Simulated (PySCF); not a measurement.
# C₃H₁₂GeP₂: runs on many settings

Aim: see how C₃H₁₂GeP₂ (`CC[CH2][GeH]([PH2])[PH2]`) answers to the choice of functional, basis, grid and SCF options, and what happens with inputs that are wrong on purpose.

Programs: PySCF 2.14.0, with density-fitted response routines of our own. Each step states its level of theory. These are calculated values for one molecule in the gas phase, unless marked as measured. Atoms count from 0, in the outputs and in this text.

### 1 Starting geometry

18 atoms, charge 0, multiplicity 1; geometry from: GFN2-xTB.

Bonds of the start (Å): C0–C1 1.52, C1–C2 1.52, C2–Ge3 2.00, Ge3–P4 2.33, Ge3–P5 2.34, C0–H6 1.09, C0–H7 1.09, C0–H8 1.09, C1–H9 1.09, C1–H10 1.10, C2–H11 1.09, C2–H12 1.09, Ge3–H13 1.54, P4–H14 1.39, P4–H15 1.39, P5–H16 1.39, P5–H17 1.39.

### 2 Spin-spin couplings: wB97X/pcSseg-1

The job: settings as JSON, then the geometry in Å.

```
{"job": {"kind": "j", "xc": "wB97X", "basis": "pcSseg-1", "scf": {"damp": 0.2}}, "charge": 0, "multiplicity": 1}
C     -2.771191    -0.401223    -0.087713
C     -1.275984    -0.225731    -0.319091
C     -0.489807    -0.219526     0.984300
Ge     1.460915     0.056667     0.642924
P      2.244056    -1.724976    -0.630159
P      1.747150     2.161798    -0.346609
H     -3.159073     0.408856     0.526680
H     -3.307318    -0.404091    -1.034136
H     -2.968162    -1.341780     0.422747
H     -0.911535    -1.039639    -0.954052
H     -1.098544     0.714571    -0.851477
H     -0.862484     0.571042     1.637377
H     -0.630288    -1.165968     1.507278
H      2.171649    -0.019281     2.010166
H      3.475524    -1.128588    -0.859243
H      1.718983    -1.198527    -1.799636
H      1.526328     2.813705     0.856976
H      3.121021     2.149010    -0.144646
```

Level: wB97X/pcSseg-1 indirect spin-spin coupling, non-relativistic, gas phase.

Command:

```
OMP_NUM_THREADS=1 python probes_run.py task.json out
```

One launch serves the whole session: the jobs run in the order shown.

What it wrote:

```text
damping 0.20 in the first 6 cycles
final grid: 134984 points
cycle   1  E = -2880.9442579629  dE = -3.485e-01  |g| = 8.558e-01  |ddm| = 3.689e+00
cycle   2  E = -2880.9903264436  dE = -4.607e-02  |g| = 4.634e-01  |ddm| = 6.628e-01
cycle   3  E = -2881.0030324451  dE = -1.271e-02  |g| = 3.050e-01  |ddm| = 4.292e-01
cycle   4  E = -2881.0075332280  dE = -4.501e-03  |g| = 1.924e-01  |ddm| = 2.358e-01
cycle   5  E = -2881.0092210501  dE = -1.688e-03  |g| = 1.225e-01  |ddm| = 1.567e-01
cycle   6  E = -2881.0091671130  dE =  5.394e-05  |g| = 1.265e-01  |ddm| = 1.158e-01
cycle   7  E = -2881.0090731426  dE =  9.397e-05  |g| = 1.324e-01  |ddm| = 1.227e-01
cycle   8  E = -2881.0102998013  dE = -1.227e-03  |g| = 5.454e-04  |ddm| = 6.139e-02
cycle   9  E = -2881.0102999422  dE = -1.410e-07  |g| = 2.946e-04  |ddm| = 1.270e-03
cycle  10  E = -2881.0102999862  dE = -4.400e-08  |g| = 5.417e-05  |ddm| = 7.965e-04
cycle  11  E = -2881.0102999887  dE = -2.452e-09  |g| = 2.223e-05  |ddm| = 2.467e-04
cycle  12  E = -2881.0102999889  dE = -2.087e-10  |g| = 5.092e-06  |ddm| = 4.572e-05
converged SCF energy = -2881.0102999889

Indirect spin-spin couplings (Hz)
  i      j    bonds     total        FC       PSO       DSO        SD
  0 C    1 C    1     43.293    43.198    -0.100     0.195         -
  0 C    2 C    2     -1.119    -0.935    -0.227     0.043         -
  0 C    6 H    1    127.526   125.523     1.346     0.658         -
  0 C    7 H    1    125.965   123.982     1.361     0.621         -
  0 C    8 H    1    127.065   125.064     1.344     0.656         -
  0 C    9 H    2     -2.663    -2.704     0.152    -0.111         -
  0 C   10 H    2     -2.648    -2.686     0.151    -0.113         -
  0 C   11 H    3      2.792     2.710    -0.026     0.108         -
  0 C   12 H    3      2.339     2.266    -0.016     0.090         -
  0 C   13 H    4      1.390     1.568     0.160    -0.338         -
  1 C    2 C    1     42.793    42.742    -0.235     0.286         -
  1 C    4 P    3      0.779     0.831    -0.035     0.017    -0.035
  1 C    5 P    3      4.539     4.634    -0.113     0.021    -0.002
  1 C    6 H    2     -2.588    -2.671     0.189    -0.105         -
  1 C    7 H    2     -1.827    -1.880     0.181    -0.128         -
  1 C    8 H    2     -2.692    -2.771     0.185    -0.105         -
  1 C    9 H    1    129.368   127.212     1.085     1.071         -
  1 C   10 H    1    129.829   127.718     1.043     1.068         -
  1 C   11 H    2     -2.826    -3.035     0.148     0.061         -
  1 C   12 H    2     -2.886    -3.087     0.142     0.059         -
  1 C   13 H    3      4.488     4.946     0.187    -0.645         -
  1 C   15 H    4      0.457     0.305    -0.136     0.289         -
  2 C    4 P    2     10.746    10.747    -0.041    -0.060     0.100
  2 C    5 P    2      9.465     9.530    -0.110    -0.058     0.104
  2 C    6 H    3      2.279     2.135    -0.022     0.166         -
  2 C    7 H    3      9.720     9.710     0.321    -0.311         -
  2 C    8 H    3      2.212     2.069    -0.024     0.167         -
  2 C    9 H    2     -2.128    -2.356     0.065     0.162         -
  2 C   10 H    2     -2.368    -2.601     0.070     0.163         -
  2 C   11 H    1    132.169   129.640     1.265     1.263         -
  2 C   12 H    1    132.864   130.372     1.230     1.261         -
  2 C   13 H    2      5.196     5.586    -0.018    -0.373         -
  2 C   14 H    3      4.225     4.643     0.129    -0.546         -
  2 C   15 H    3     -0.515    -0.454    -0.015    -0.047         -
  2 C   16 H    3     -0.139    -0.124    -0.029     0.014         -
  2 C   17 H    3      3.687     4.097     0.121    -0.531         -
  4 P    5 P    2    -19.405   -17.583    -3.366    -0.146     1.689
  4 P    6 H    5      0.789     0.906     0.236    -0.313    -0.040
  4 P    7 H    5      0.191     0.212     0.177    -0.163    -0.034
  4 P    9 H    4      1.773     1.358     0.094     0.520    -0.199
  4 P   11 H    3      8.765     9.153     0.267    -0.760     0.105
  4 P   12 H    3      0.804     0.919    -0.004     0.007    -0.118
  4 P   13 H    2     25.243    25.850    -0.011    -0.576    -0.021
  4 P   14 H    1    170.155   161.947     7.053     0.738     0.416
  4 P   15 H    1    168.224   159.941     7.077     0.782     0.424
  4 P   16 H    3     -1.160    -0.303    -0.043    -0.771    -0.042
  4 P   17 H    3     -0.778    -0.500     0.084    -0.121    -0.241
  5 P    7 H    5      0.272     0.348     0.104    -0.150    -0.030
  5 P    8 H    5      1.598     1.736     0.192    -0.304    -0.025
  5 P    9 H    4     -0.598    -0.401    -0.019    -0.133    -0.045
  5 P   10 H    4      2.806     2.788    -0.374     0.559    -0.166
  5 P   11 H    3     -0.774    -0.895     0.309    -0.006    -0.182
  5 P   12 H    3      5.285     5.664     0.257    -0.755     0.118
  5 P   13 H    2     -7.722    -6.571    -0.158    -0.732    -0.261
  5 P   14 H    3      1.401     1.262     0.189     0.088    -0.138
  5 P   15 H    3      4.190     4.234    -0.087     0.179    -0.136
  5 P   16 H    1    166.455   158.563     6.800     0.729     0.363
  5 P   17 H    1    172.531   164.565     6.848     0.719     0.399
  6 H    7 H    2     -9.944    -9.870     2.581    -2.656         -
  6 H    8 H    2     -9.699    -9.671     2.513    -2.541         -
  6 H    9 H    3     10.822    11.007     2.400    -2.585         -
  6 H   10 H    3      2.797     2.632     0.354    -0.189         -
  6 H   11 H    4      0.654     0.112    -1.149     1.692         -
  6 H   13 H    5     -0.602    -0.094     0.467    -0.976         -
  6 H   14 H    6     -0.244     0.224     0.558    -1.026         -
  6 H   17 H    6     -0.455     0.012     0.443    -0.910         -
  7 H    8 H    2    -10.002    -9.926     2.579    -2.654         -
  7 H    9 H    3      2.327     2.186     0.322    -0.181         -
  7 H   10 H    3      2.356     2.211     0.329    -0.184         -
  7 H   13 H    5     -0.314     0.357     0.753    -1.424         -
  7 H   14 H    6     -0.227     0.145     0.463    -0.835         -
  7 H   15 H    6      0.195     0.019     0.071     0.105         -
  7 H   16 H    6     -0.158    -0.007     0.398    -0.549         -
  7 H   17 H    6     -0.293     0.129     0.502    -0.924         -
  8 H    9 H    3      2.815     2.656     0.344    -0.184         -
  8 H   10 H    3     10.897    11.079     2.402    -2.583         -
  8 H   12 H    4      0.643     0.117    -1.096     1.623         -
  8 H   13 H    5     -0.577    -0.091     0.454    -0.940         -
  8 H   14 H    6     -0.455     0.010     0.477    -0.941         -
  8 H   16 H    6     -0.212    -0.024     0.460    -0.648         -
  8 H   17 H    6     -0.248     0.241     0.566    -1.055         -
  9 H   10 H    2     -9.654   -10.258     1.955    -1.351         -
  9 H   11 H    3     11.293    11.280     2.304    -2.290         -
  9 H   12 H    3      3.050     2.523     0.168     0.358         -
  9 H   13 H    4     -1.551     0.226     0.811    -2.588         -
  9 H   14 H    5     -0.358     0.279     0.265    -0.901         -
  9 H   15 H    5      1.431     0.337    -1.516     2.611         -
  9 H   16 H    5     -0.562    -0.020     0.588    -1.131         -
  9 H   17 H    5     -0.699     0.047     0.479    -1.225         -
 10 H   11 H    3      2.604     2.097     0.253     0.253         -
 10 H   12 H    3     11.143    11.128     2.306    -2.290         -
 10 H   13 H    4     -1.671     0.205     0.851    -2.727         -
 10 H   14 H    5     -0.511     0.059     0.320    -0.891         -
 10 H   15 H    5      0.530    -0.036    -0.552     1.118         -
 10 H   17 H    5     -0.503     0.290     0.342    -1.135         -
 11 H   12 H    2     -9.617   -10.598     2.123    -1.142         -
 11 H   13 H    3     -0.167     0.070     0.078    -0.315         -
 11 H   14 H    4     -0.795     0.391     0.850    -2.037         -
 11 H   15 H    4     -1.106    -0.490     0.794    -1.410         -
 11 H   16 H    4      0.623     0.093    -0.693     1.222         -
 11 H   17 H    4     -1.058    -0.162     0.529    -1.425         -
 12 H   13 H    3     -0.129     0.002     0.000    -0.131         -
 12 H   14 H    4     -1.246    -0.202     0.649    -1.693         -
 12 H   15 H    4     -0.293     0.014     0.314    -0.621         -
 12 H   16 H    4     -0.611    -0.099     0.662    -1.174         -
 12 H   17 H    4     -0.857     0.304     0.826    -1.987         -
 13 H   14 H    3     -0.199     0.132     0.087    -0.419         -
 13 H   15 H    3      5.169     7.566     1.028    -3.424         -
 13 H   16 H    3      2.724     2.448    -0.248     0.523         -
 13 H   17 H    3      2.267     2.159    -0.154     0.262         -
 14 H   15 H    2     -8.722    -9.188     0.620    -0.154         -
 14 H   16 H    4     -0.700     0.017     0.414    -1.131         -
 14 H   17 H    4      0.907     0.091    -0.666     1.482         -
 15 H   16 H    4     -0.780     0.141     0.544    -1.464         -
 15 H   17 H    4     -0.213    -0.173    -0.013    -0.027         -
 16 H   17 H    2     -8.619    -9.020     0.672    -0.271         -
```

It took 90 s on 1 thread of Intel Xeon 6975P-C, shared host; peak memory 1.1 GiB.

This basis has no tight s functions, so the Fermi-contact terms are rough.

Beyond four bonds or across contacts, the largest of 1 Hz or more: P5–H8 1.6 Hz, H9–H15 1.4 Hz.

A choice of the couplings up to four bonds, sorted by the number of bonds, with means over like pairs; isotopes 13C, 1H, 31P:

| pair | bonds | J (Hz) | Fermi contact (Hz) | dihedral (°) |
| --- | --- | --- | --- | --- |
| P4–H14 | 1 | 169.3 | 161.3 | – |
| C2–H11 | 1 | 132.5 | 130.0 | – |
| C1–H9 | 1 | 129.6 | 127.5 | – |
| C0–H6 | 1 | 126.9 | 124.9 | – |
| C0–C1 | 1 | 43.3 | 43.2 | – |
| C1–C2 | 1 | 42.8 | 42.7 | – |
| P4–P5 | 2 | -19.4 | -17.6 | – |
| C2–P4 | 2 | 10.1 | 10.1 | – |
| H6–H7 | 2 | -9.9 | -9.8 | – |
| H9–H10 | 2 | -9.7 | -10.3 | – |
| H11–H12 | 2 | -9.6 | -10.6 | – |
| P4–H13 | 2 | 8.8 | 9.6 | – |
| H14–H15 | 2 | -8.7 | -9.1 | – |
| C2–H13 | 2 | 5.2 | 5.6 | – |
| C1–H11 | 2 | -2.9 | -3.1 | – |
| H9–H11 | 3 | 11.2 | 11.2 | -178 |
| P4–H11 | 3 | 7.0 | 7.4 | 176 |
| H6–H9 | 3 | 5.3 | 5.3 | – |
| C2–H6 | 3 | 4.7 | 4.6 | – |
| C1–H13 | 3 | 4.5 | 4.9 | -177 |
| H9–H12 | 3 | 2.8 | 2.3 | -61 |
| C1–P4 | 3 | 2.7 | 2.7 | -62 |
| C0–H11 | 3 | 2.6 | 2.5 | -57 |
| H13–H14 | 3 | 2.5 | 3.1 | – |
| P4–H9 | 4 | 2.3 | 2.1 | – |
| H9–H13 | 4 | -1.6 | 0.2 | – |
| C0–H13 | 4 | 1.4 | 1.6 | – |

Where two rows join the same classes of atoms, they are different kinds of pair (such as cis and trans), each a mean over its own pairs alone.

Means hide unlike values in this fixed geometry: P4–H13 from -7.7 to 25.2 Hz; H6–H9 from 2.3 to 10.9 Hz; C2–H6 from 2.2 to 9.7 Hz. They hold only if the pairs exchange fast.

The spin-dipole term was solved for some atoms only; pairs without it lack that part.

The response was solved for the nuclei of C, H, P alone, so couplings that need other nuclei can be missing.

Quadrupole couplings from the field gradients of the same density:

| atom | isotope | eQq/h (MHz) | η |
| --- | --- | --- | --- |
| Ge3 | 73Ge | -26.0 | 0.87 |

### 3 NMR shieldings: PBE00/pcSseg-1

Same as in step 2 but for these lines:

```diff
@@ -1,2 +1,2 @@
-{"job": {"kind": "j", "xc": "wB97X", "basis": "pcSseg-1", "scf": {"damp": 0.2}}, "charge": 0, "multiplicity": 1}
+{"job": {"kind": "nmr", "xc": "PBE00", "basis": "pcSseg-1", "pop": true, "grid": 0, "scf": {"max_cycle": 62}}, "charge": 0, "multiplicity": 1}
 C     -2.771191    -0.401223    -0.087713
```

Level: PBE00/pcSseg-1.

What it wrote:

```text
KeyError: "LibXCFunctional: name 'PBE00' not found."
```

Run time: 0.02 s. Hardware: 1 thread of Intel Xeon 6975P-C, shared host.

Diagnosis: No functional is called PBE00: the name is misspelt. Cure: type the name correctly.

(Continued in part 2 of 3.)
